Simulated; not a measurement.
# CaC2: from a guess to a relaxed structure, part 2 of 2

Aim: relax a trial structure of CaC2 and see where it ends.

DFT PBE, scalar-relativistic, plane waves, PAW.

## Step 5: Coarse relaxation, continued

The end of the coarse run is made exact in the group found at a tolerance of 0.06 Å and reduced to its primitive cell.

The input, input.yaml:

```yaml
crystal:
  lattice:
    - [0.0, 3.1982065436, 3.1982065436]
    - [3.1982065436, 0.0, 3.1982065436]
    - [3.1982065436, 3.1982065436, 0.0]
  atoms:
    - { symbol: Ca, position: [0.0, 0.0, 0.0] }
    - { symbol: Ca, position: [0.25, 0.25, 0.25] }
    - { symbol: C, position: [0.625, 0.625, 0.625], spin: 0.33 }
    - { symbol: C, position: [0.125, 0.625, 0.625], spin: 0.33 }
    - { symbol: C, position: [0.625, 0.625, 0.125], spin: 0.33 }
    - { symbol: C, position: [0.625, 0.125, 0.625], spin: 0.33 }
basis:
  ecutwfc: 420
kpoints:
  mp_grid: { grid: [6, 6, 6] }
hamiltonian:
  xc: pbe
scf:
  occupations: { method: gaussian, width: 0.1 }
  lower_state_search: "off"
output:
  forces: true
  stress: true
  eigenvalues: true
  populations: true
magnetization:
  spin_polarized: true
relax:
  adjacent_minimum: "off"
  f_tol: 0.04
  max_steps: 70
  cell: { stress_tol: 0.4 }
```

Command:

```
dft run input.yaml --threads 1 --pin off --max-ram 2048MiB --backend cpu --events-out ev --progress --plain --runs-dir out
```

Standard output, cut to the lines that bear on the results:

```text
Warning: RAYON_NUM_THREADS=1 ignored (pool sized by the plan → 1); use --threads N
[...]
Pseudopotentials: kind: paw
Pseudopotential: Ca, paw, valence charge 10, recommended cutoff 420 eV (normal), Ca.paw
Pseudopotential: C, paw, valence charge 4, recommended cutoff 420 eV (normal), C.paw
Functional definition: PBE
[...]
Crystal: 6 atoms, lattice volume = 65.426 Å³
Basis set: ecut = 420 eV, 1243 PW (Γ), exchange–correlation on 64×64×64 points (8 copies of the dense FFT grid, shifted against one another)
[...]
WARN: the starting moments were not kept: the SCF closed with an absolute magnetisation of 5.5e-6 μB, where they sum to 1.32 μB in size (4 sites). That is at most 0.1 of that sum. Measured as dr2_m measures the in/out step, that magnetisation stands 3.3e-12 eV from none, at or under the [...]
    - { symbol: Ca, position: [0.24999999999999997, 0.24999999999999997, 0.24999999999999997] }
    - { symbol: C, position: [0.625, 0.625, 0.625] }
    - { symbol: C, position: [0.1250000000000001, 0.625, 0.625] }
    - { symbol: C, position: [0.625, 0.625, 0.1250000000000001] }
    - { symbol: C, position: [0.625, 0.1250000000000001, 0.625] }
--- Löwdin populations: 6 sites ---
  site symbol       q [e]    m [muB]
     0     Ca      8.2632     0.0000
     1     Ca      8.2632     0.0000
     2      C      4.6735     0.0000
     3      C      4.6735     0.0000
     4      C      4.6735     0.0000
     5      C      4.6735     0.0000
  spilling = 0.021649 (of n_electrons = 36.000000)
```

Wall time 14 s (1 thread of Arm Neoverse V1, shared host); peak memory 0.33 GiB.

Relaxation path:

| step | energy from step 1 (eV/cell) | largest force component (eV/Å) | pressure (GPa) | volume (Å³) |
| --- | --- | --- | --- | --- |
| 1 | 0.0000 | 0.0000 | -0.59 | 65.43 |
| 2 | -0.0013 | 0.0000 | -0.07 | 65.09 |
| 3 | -0.0005 | 0.0000 | -0.08 | 65.09 |

Step 1 is the start. Step 3 repeats the geometry before it on a plane-wave basis chosen anew for that cell, so its energy need not be comparable with the rows above.

Lengths and angles in the start's conventional setting:

|  | before | after | change |
| --- | --- | --- | --- |
| a (Å) | 6.396 | 6.386 | -0.2 % |
| b (Å) | 6.396 | 6.386 | -0.2 % |
| c (Å) | 6.396 | 6.386 | -0.2 % |
| volume (Å³/atom) | 10.90 | 10.85 | -0.5 % |
| shortest distance (Å) | 2.261 | 2.258 | -0.2 % |
| space group (0.01 Å) | Fd-3m | Fd-3m | same |

The run keeps the 48 symmetry operations of the start, so it could not have lowered the symmetry.

By site:

| atom | Löwdin electrons |
| --- | --- |
| Ca1 | 8.26 |
| Ca2 | 8.26 |
| C3 | 4.67 |
| C4 | 4.67 |
| C5 | 4.67 |
| C6 | 4.67 |

The Löwdin counts miss 0.78 of the 36 electrons, which the atomic orbitals do not span, so they are no charges.

## Step 6: Full relaxation

The end of the coarse run is made exact in the group found at a tolerance of 0.06 Å and reduced to its primitive cell. The moments had died out, so spin is switched off.

The input, input.yaml:

```yaml
crystal:
  lattice:
    - [0.0, 3.1927521369, 3.1927521369]
    - [3.1927521369, 0.0, 3.1927521369]
    - [3.1927521369, 3.1927521369, 0.0]
  atoms:
    - { symbol: Ca, position: [0.5, 0.5, 0.5] }
    - { symbol: Ca, position: [0.75, 0.75, 0.75] }
    - { symbol: C, position: [0.125, 0.125, 0.125] }
    - { symbol: C, position: [0.625, 0.125, 0.125] }
    - { symbol: C, position: [0.125, 0.125, 0.625] }
    - { symbol: C, position: [0.125, 0.625, 0.125] }
basis:
  ecutwfc: 420
kpoints:
  mp_grid: { grid: [10, 10, 10] }
hamiltonian:
  xc: pbe
scf:
  occupations: { method: gaussian, width: 0.1 }
output:
  forces: true
  stress: true
  eigenvalues: true
relax:
  adjacent_minimum: "off"
  f_tol: 0.01
  max_steps: 80
  cell: { stress_tol: 0.05 }
```

Command:

```
dft run input.yaml --threads 1 --pin off --max-ram 2048MiB --backend cpu --events-out ev --progress --plain --runs-dir out
```

Standard output:

```text
Warning: RAYON_NUM_THREADS=1 ignored (pool sized by the plan → 1); use --threads N
[... 9 set-up lines as earlier in the session ...]
Crystal: 6 atoms, lattice volume = 65.092 Å³
Basis set: ecut = 420 eV, 1243 PW (Γ), exchange–correlation on 64×64×64 points (8 copies of the dense FFT grid, shifted against one another)
Bands: 24, of which v1, the nominal top of the filled ones, is band 18 counted from 1 (17 counted from 0)
[... 1 set-up line as earlier in the session ...]
Space group: Fd-3m (ITA 227), of the structure as read, at distance tolerance 4.0e-5 Å
k-points: 47 of 1000
[... 5 set-up lines as earlier in the session ...]
Initial density: superposition of atomic densities (neutral atoms: chi_scale 0, normalization atom), corrected by the library's trained network
[... 2 set-up lines as earlier in the session ...]
SCF iter   1: F=—  HF=-4625.705630 eV  |F-HF|=—  |Δ(HF+E_count)|=         —  Δρ=4.65e-3  dr2=1.37e-2  ethr=1.77e-3  ⟨swp⟩=6.3  Hψ=5694  notcnv=0
preconditioner: auto → Kerker (q_TF=auto, 2.472 Å⁻¹)  [metal: Δε(μ)=0.069 eV  Ē_g=14.007 eV  σ=0.100 eV  W_gap=0.37  n_scr=14 (ndim 8)  ℏωp=26.0 eV  f_vac=0.000  D(μ)=3.32/eV (n_scr^D=26)]
SCF iter   2: F=—  HF=-4625.702325 eV  |F-HF|=—  |Δ(HF+E_count)|=   3.31e-3  Δρ=2.92e-3  dr2=6.93e-3  ethr=3.80e-5  ⟨swp⟩=1.1  Hψ=1511  notcnv=0
SCF iter   3: F=—  HF=-4625.700232 eV  |F-HF|=—  |Δ(HF+E_count)|=   2.09e-3  Δρ=8.16e-4  dr2=2.36e-4  ethr=1.92e-5  ⟨swp⟩=2.0  Hψ=1542  notcnv=0  defer=1
SCF iter   4: F=—  HF=-4625.700204 eV  |F-HF|=—  |Δ(HF+E_count)|=   2.73e-5  Δρ=2.79e-4  dr2=1.99e-5  ethr=6.55e-7  ⟨swp⟩=2.0  Hψ=1485  notcnv=0  defer=1
SCF iter   5: F=—  HF=-4625.700216 eV  |F-HF|=—  |Δ(HF+E_count)|=   1.17e-5  Δρ=4.63e-5  dr2=3.37e-6  ethr=5.54e-8  ⟨swp⟩=2.0  Hψ=1360  notcnv=0  defer=1
SCF iter   6: F=—  HF=-4625.700215 eV  |F-HF|=—  |Δ(HF+E_count)|=   6.41e-7  Δρ=1.83e-5  dr2=4.19e-7  ethr=9.37e-9  ⟨swp⟩=2.0  Hψ=1365  notcnv=0  defer=1
SCF iter   7: F=-4625.700215 eV  HF=-4625.700215 eV  |F-HF|=4.57e-10  |Δ(HF+E_count)|=   1.05e-7  Δρ=1.88e-6  dr2=1.81e-9  ethr=2.78e-10  ⟨swp⟩=7.1  Hψ=4453  notcnv=0
SCF 1 converged in 7 iterations: F = -4625.700215 eV  dr2 = 1.81e-9
relax step   1: F+E_penalty+E_count = -4625.70021532 eV  Δ(F+E_penalty+E_count) = +0.000e0 eV  max|allowed force component| = 2.005e-17 eV/Å  Δτ_max = 0.0000 Å  P = +0.274 GPa  Ω = 65.092 Å³  (7 SCF iters, dr2 threshold 1.00e-7 eV, accepted)
Crystal: 6 atoms, lattice volume = 65.245 Å³
Initial density: handed on by an earlier stage of this run
Initial wavefunctions: those handed on with the density
iter 1 solved again at ethr=7.75e-8 eV; its pass at ethr=3.10e-3 eV (dr2=2.79e-5 eV) is discarded
SCF iter   1: F=—  HF=-4625.700069 eV  |F-HF|=—  |Δ(HF+E_count)|=         —  Δρ=1.44e-4  dr2=2.91e-5  ethr=7.75e-8  ⟨swp⟩=2.0  Hψ=6288  notcnv=0
preconditioner: auto → Kerker (q_TF=auto, 2.471 Å⁻¹)  [metal: Δε(μ)=0.059 eV  Ē_g=13.995 eV  σ=0.100 eV  W_gap=0.32  n_scr=14 (ndim 8)  ℏωp=26.0 eV  f_vac=0.000  D(μ)=3.52/eV (n_scr^D=26)]
SCF iter   2: F=—  HF=-4625.700066 eV  |F-HF|=—  |Δ(HF+E_count)|=   3.11e-6  Δρ=8.78e-5  dr2=9.88e-6  ethr=7.75e-8  ⟨swp⟩=1.4  Hψ=1188  notcnv=0
SCF iter   3: F=—  HF=-4625.700063 eV  |F-HF|=—  |Δ(HF+E_count)|=   3.11e-6  Δρ=1.78e-5  dr2=2.89e-7  ethr=2.75e-8  ⟨swp⟩=2.0  Hψ=1576  notcnv=0
iter 4 did not close the SCF: its close was put off for the readings that it lacked (scf_convergence_deferred on its scf_iter line)
SCF iter   4: F=-4625.700063 eV  HF=-4625.700063 eV  |F-HF|=3.28e-9  |Δ(HF+E_count)|=   6.71e-8  Δρ=4.47e-6  dr2=6.41e-9  ethr=8.02e-10  ⟨swp⟩=2.0  Hψ=1576  notcnv=0
iter 5 did not close the SCF: its close was put off for the readings that it lacked (scf_convergence_deferred on its scf_iter line)
SCF iter   5: F=-4625.700063 eV  HF=-4625.700063 eV  |F-HF|=6.91e-11  |Δ(HF+E_count)|=   3.84e-9  Δρ=5.14e-7  dr2=1.52e-10  ethr=1.78e-11  ⟨swp⟩=2.1  Hψ=1975  notcnv=0
SCF iter   6: F=-4625.700063 eV  HF=-4625.700063 eV  |F-HF|=2.73e-12  |Δ(HF+E_count)|=  9.55e-11  Δρ=1.12e-7  dr2=5.15e-12  ethr=1.00e-12  ⟨swp⟩=1.0  Hψ=3026  notcnv=0
SCF 2 converged in 6 iterations: F = -4625.700063 eV  dr2 = 5.15e-12
relax step   2: F+E_penalty+E_count = -4625.70006272 eV  Δ(F+E_penalty+E_count) = +1.526e-4 eV  max|allowed force component| = 7.093e-17 eV/Å  Δτ_max = 0.0000 Å  P = +0.024 GPa  Ω = 65.245 Å³  energy of the carried Pulay correction = -2.949e-4 eV  (6 SCF iters, dr2 threshold 1.88e-7 eV, accepted)
Initial wavefunctions: pseudopotential atomic-orbital guess (no wavefunctions were taken with the density)
iter 1 solved again at ethr=9.91e-7 eV; its pass at ethr=3.10e-3 eV (dr2=3.57e-4 eV) is discarded
SCF iter   1: F=—  HF=-4625.700386 eV  |F-HF|=—  |Δ(HF+E_count)|=         —  Δρ=1.25e-5  dr2=1.60e-8  ethr=9.91e-7  ⟨swp⟩=2.7  Hψ=8044  notcnv=0
eigensolver tolerance schedule: the retry pair's looser diagonalisation over-reported the residual by 22349.42 of it (diagonalisation noise at an unbounded share of the residual, at the tolerance the schedule requests for it); recorded, not acted on — ethr = c·dr2/N_el stays at c = 1.0e-1
preconditioner: auto → Kerker (q_TF=auto, 2.471 Å⁻¹)  [metal: Δε(μ)=0.059 eV  Ē_g=13.995 eV  σ=0.100 eV  W_gap=0.32  n_scr=14 (ndim 8)  ℏωp=26.0 eV  f_vac=0.000  D(μ)=3.51/eV (n_scr^D=26)]
SCF iter   2: F=—  HF=-4625.700388 eV  |F-HF|=—  |Δ(HF+E_count)|=   2.89e-6  Δρ=6.41e-6  dr2=3.04e-9  ethr=4.43e-11  ⟨swp⟩=3.1  Hψ=2500  notcnv=0
SCF iter   3: F=—  HF=-4625.700388 eV  |F-HF|=—  |Δ(HF+E_count)|=   2.85e-8  Δρ=1.09e-6  dr2=9.77e-11  ethr=8.45e-12  ⟨swp⟩=2.0  Hψ=1601  notcnv=0
iter 4 did not close the SCF: its close was put off for the readings that it lacked (scf_convergence_deferred on its scf_iter line)
SCF iter   4: F=-4625.700388 eV  HF=-4625.700388 eV  |F-HF|=2.73e-12  |Δ(HF+E_count)|=  5.82e-10  Δρ=7.72e-8  dr2=1.53e-12  ethr=1.00e-12  ⟨swp⟩=2.0  Hψ=1601  notcnv=0
iter 5 did not close the SCF: its close was put off for the readings that it lacked (scf_convergence_deferred on its scf_iter line)
SCF iter   5: F=-4625.700388 eV  HF=-4625.700388 eV  |F-HF|=0.00e0  |Δ(HF+E_count)|=  3.64e-12  Δρ=4.90e-9  dr2=9.66e-15  ethr=1.00e-12  ⟨swp⟩=1.0  Hψ=1128  notcnv=0
iter 6 did not close the SCF: its close was put off for the readings that it lacked (scf_convergence_deferred on its scf_iter line)
SCF iter   6: F=-4625.700388 eV  HF=-4625.700388 eV  |F-HF|=1.82e-12  |Δ(HF+E_count)|=  1.82e-12  Δρ=1.41e-9  dr2=6.92e-16  ethr=1.00e-12  ⟨swp⟩=1.0  Hψ=1128  notcnv=0
iter 7 did not close the SCF: its close was put off for the readings that it lacked (scf_convergence_deferred on its scf_iter line)
SCF iter   7: F=-4625.700388 eV  HF=-4625.700388 eV  |F-HF|=0.00e0  |Δ(HF+E_count)|=  9.09e-13  Δρ=4.23e-10  dr2=1.99e-16  ethr=1.00e-12  ⟨swp⟩=1.0  Hψ=1128  notcnv=0
SCF iter   8: F=-4625.700388 eV  HF=-4625.700388 eV  |F-HF|=9.09e-13  |Δ(HF+E_count)|=  1.82e-12  Δρ=1.42e-10  dr2=2.65e-17  ethr=1.00e-12  ⟨swp⟩=1.0  Hψ=2444  notcnv=0
SCF 3 converged in 8 iterations: F = -4625.700388 eV  dr2 = 2.65e-17
relax step   3: F+E_penalty+E_count = -4625.70038844 eV  Δ(F+E_penalty+E_count) = -3.257e-4 eV  max|allowed force component| = 1.041e-16 eV/Å  Δτ_max = 0.0000 Å  P = +0.030 GPa  Ω = 65.245 Å³  stress off target by 3.04e-2 GPa  SCF on the basis re-selected at this cell (its energy is not comparable with the rows above)  (8 SCF iters)
basis re-selected at this cell: Δ(F+E_penalty+E_count) = -3.257e-4 eV, ΔP = +0.006 GPa vs the last step (what re-selecting the basis moved, of the pressure what is left beyond the Pulay correction that the steps carried, after the strain that the cell walked since its last selection, with what the two solves' SCF thresholds leave and, on support functions, any second-order correction that the steps lacked; it is no measure of the basis error at this ecutwfc). This SCF's stress stands 3.04e-2 GPa from its target on what of the cell is left free (relax.cell.stress_tol is 5.00e-2 GPa) and its largest allowed force component is 1.04e-16 eV/Å (relax.f_tol is 1.00e-2 eV/Å): within both
SCF converged after 8 iterations
Free energy (F): -4625.700388 eV
Harris-Foulkes:  -4625.700388 eV  (|F-HF|=9.09e-13)
Internal energy: -4625.682840 eV  (E = F + TS)
E sigma→0 (E₀):  -4625.691614 eV
Entropy (-TS):   -0.017548 eV (-2.925 meV/atom)
Fermi energy:    11.328784 eV
--- Per-component energies (eV) ---
  E_band       = -118.247925
  E_kinetic    = 884.735372
  E_local      = -1295.414384  (includes V_loc(G=0)·N_el)
  E_nonlocal   = 238.853458
  E_hartree    = 389.341995
  E_xc         = -463.665793
  E_vxc        = -576.807961  (∫ρ·V_xc dr)
  E_paw        = -2107.865252  (= ΣΔE_a)
  E_vpaw       = -148.298401  (= ΣTr[D̂ρ^β])
  E_aug_tail   = 0.000001  (compensation charges beyond the density's cutoff)
  E_ewald      = -2271.668237
  E_smearing   = -0.017548  (= −TS)
  E_closure    = -0.000000  (closes the sum)
  Σ components = -4625.700388   (vs F -4625.700388, Δ=0.00e0)
--- Forces (eV/Å), atoms counted from 1 ---
  atom   1  Ca     0.00000000     0.00000000     0.00000000
  atom   2  Ca    -0.00000000    -0.00000000    -0.00000000
  atom   3  C      0.00000000    -0.00000000     0.00000000
  atom   4  C      0.00000000    -0.00000000    -0.00000000
  atom   5  C      0.00000000    -0.00000000     0.00000000
  atom   6  C      0.00000000    -0.00000000    -0.00000000
  max |Σ_I F_I| component: 4.16e-17 eV/Å
--- Stress (GPa, compression-positive) ---
        0.030428       0.000000       0.000000
        0.000000       0.030428       0.000000
        0.000000       0.000000       0.030428
  P = ⅓ Tr σ = 0.0304 GPa (0.304 kbar)
--- Band table (eV; the first three rows and the last of 47) ---
  k-point 0: bands = ["-29.0115", "-28.5021", "-10.2857", "-10.2857", "-10.2857", "-9.5906", "-9.5906", "-9.5906", "-2.8733", "4.0353", "4.0353", "4.0353", "4.8485", "7.1131", "7.1131", "7.1131", "7.6321", "7.6321", "15.4718", "15.4718", "15.4718", "15.6160", "15.6160", "15.6160"]
  k-point 1: bands = ["-29.0023", "-28.5116", "-10.3011", "-10.3010", "-10.3010", "-9.5923", "-9.5754", "-9.5754", "-2.7697", "3.2927", "3.9446", "3.9446", "5.5075", "7.2037", "7.2037", "7.2395", "7.8143", "7.8143", "14.8716", "14.8716", "15.4813", "15.5987", "15.9440", "15.9440"]
  k-point 2: bands = ["-28.9763", "-28.5380", "-10.3475", "-10.3381", "-10.3381", "-9.5877", "-9.5387", "-9.5387", "-2.4800", "2.3101", "3.7412", "3.7412", "5.9726", "7.3991", "7.3991", "7.9463", "8.3453", "8.3453", "13.9988", "13.9988", "15.3783", "15.5075", "16.0889", "16.0889"]
  k-point 46: bands = ["-28.7581", "-28.7581", "-10.6013", "-10.6013", "-9.9736", "-9.9736", "-9.3347", "-9.3347", "-0.5518", "-0.5518", "3.0753", "3.0753", "7.9206", "7.9206", "8.8917", "8.8917", "11.2169", "11.2169", "11.4895", "11.4895", "13.7506", "13.7506", "14.8684", "14.8684"]
--- Relaxed structure (2 steps of the walk, 2 accepted, 1 SCFs on fresh bases) ---
  F+E_penalty+E_count = -4625.70038844 eV   max|allowed force component| = 1.041e-16 eV/Å   (the final SCF, on the basis selected at the relaxed cell)
  cell:  # Å, volume = 65.2447 Å³
    - [0.0, 3.1952514261509988, 3.1952514261509988]
    - [3.1952514261509988, 1.2738430082238976e-35, 3.1952514261509988]
    - [3.1952514261509988, 3.1952514261509988, 1.9107645123358464e-35]
  atoms:
    - { symbol: Ca, position: [0.4999999999999999, 0.4999999999999999, 0.4999999999999999] }
    - { symbol: Ca, position: [0.7499999999999999, 0.7499999999999999, 0.7499999999999999] }
    - { symbol: C, position: [0.12499999999999997, 0.12499999999999997, 0.12499999999999997] }
    - { symbol: C, position: [0.6249999999999999, 0.12499999999999997, 0.12499999999999994] }
    - { symbol: C, position: [0.12499999999999997, 0.12499999999999997, 0.6249999999999999] }
    - { symbol: C, position: [0.12499999999999997, 0.6249999999999999, 0.12499999999999994] }
```

Wall time 14 s (1 thread of Arm Neoverse V1, shared host); peak memory 0.36 GiB.

The steps of the relaxation:

| step | E - E(step 1) (eV/cell) | largest force component (eV/Å) | pressure (GPa) | volume (Å³) |
| --- | --- | --- | --- | --- |
| 1 | 0.0000 | 0.0000 | 0.27 | 65.09 |
| 2 | 0.0002 | 0.0000 | 0.02 | 65.24 |
| 3 | -0.0002 | 0.0000 | 0.03 | 65.24 |

Step 1 is the start. Step 3 repeats the geometry before it on a plane-wave basis chosen anew for that cell, so its energy need not be comparable with the rows above.

Lengths and angles in the start's conventional setting:

|  | before | after | change |
| --- | --- | --- | --- |
| a (Å) | 6.386 | 6.391 | +0.1 % |
| b (Å) | 6.386 | 6.391 | +0.1 % |
| c (Å) | 6.386 | 6.391 | +0.1 % |
| volume (Å³/atom) | 10.85 | 10.87 | +0.2 % |
| shortest distance (Å) | 2.258 | 2.259 | +0.1 % |
| space group (0.01 Å) | Fd-3m | Fd-3m | same |

Forces and stress were held to the start's 48 operations: a distortion of lower symmetry was not tested.

## Step 7: Results

This closing draws on all 2 parts. Changes of volume or cell count from the first structure of part 1.

```
                              quantity                                                                      value
symmetry at the end (tolerance 0.05 Å)                                                space group Fd-3m (No. 227)
                     conventional cell  a = 6.391 Å, b = 6.391 Å, c = 6.391 Å, α = 90.00°, β = 90.00°, γ = 90.00°
                                volume                                                              10.87 Å³/atom
              energy over the elements                                                              +1.97 eV/atom
                       gap on the mesh                                                               none (metal)
```

In words: The space group Fd-3m (No. 227) is kept, and the volume per atom shrinks by 31.9 % from the first guess. The formation energy is positive, so the separate elements lie lower. No finished test with a distortion of lower symmetry is shown, so the end may be a saddle point. Other magnetic orders were not searched.
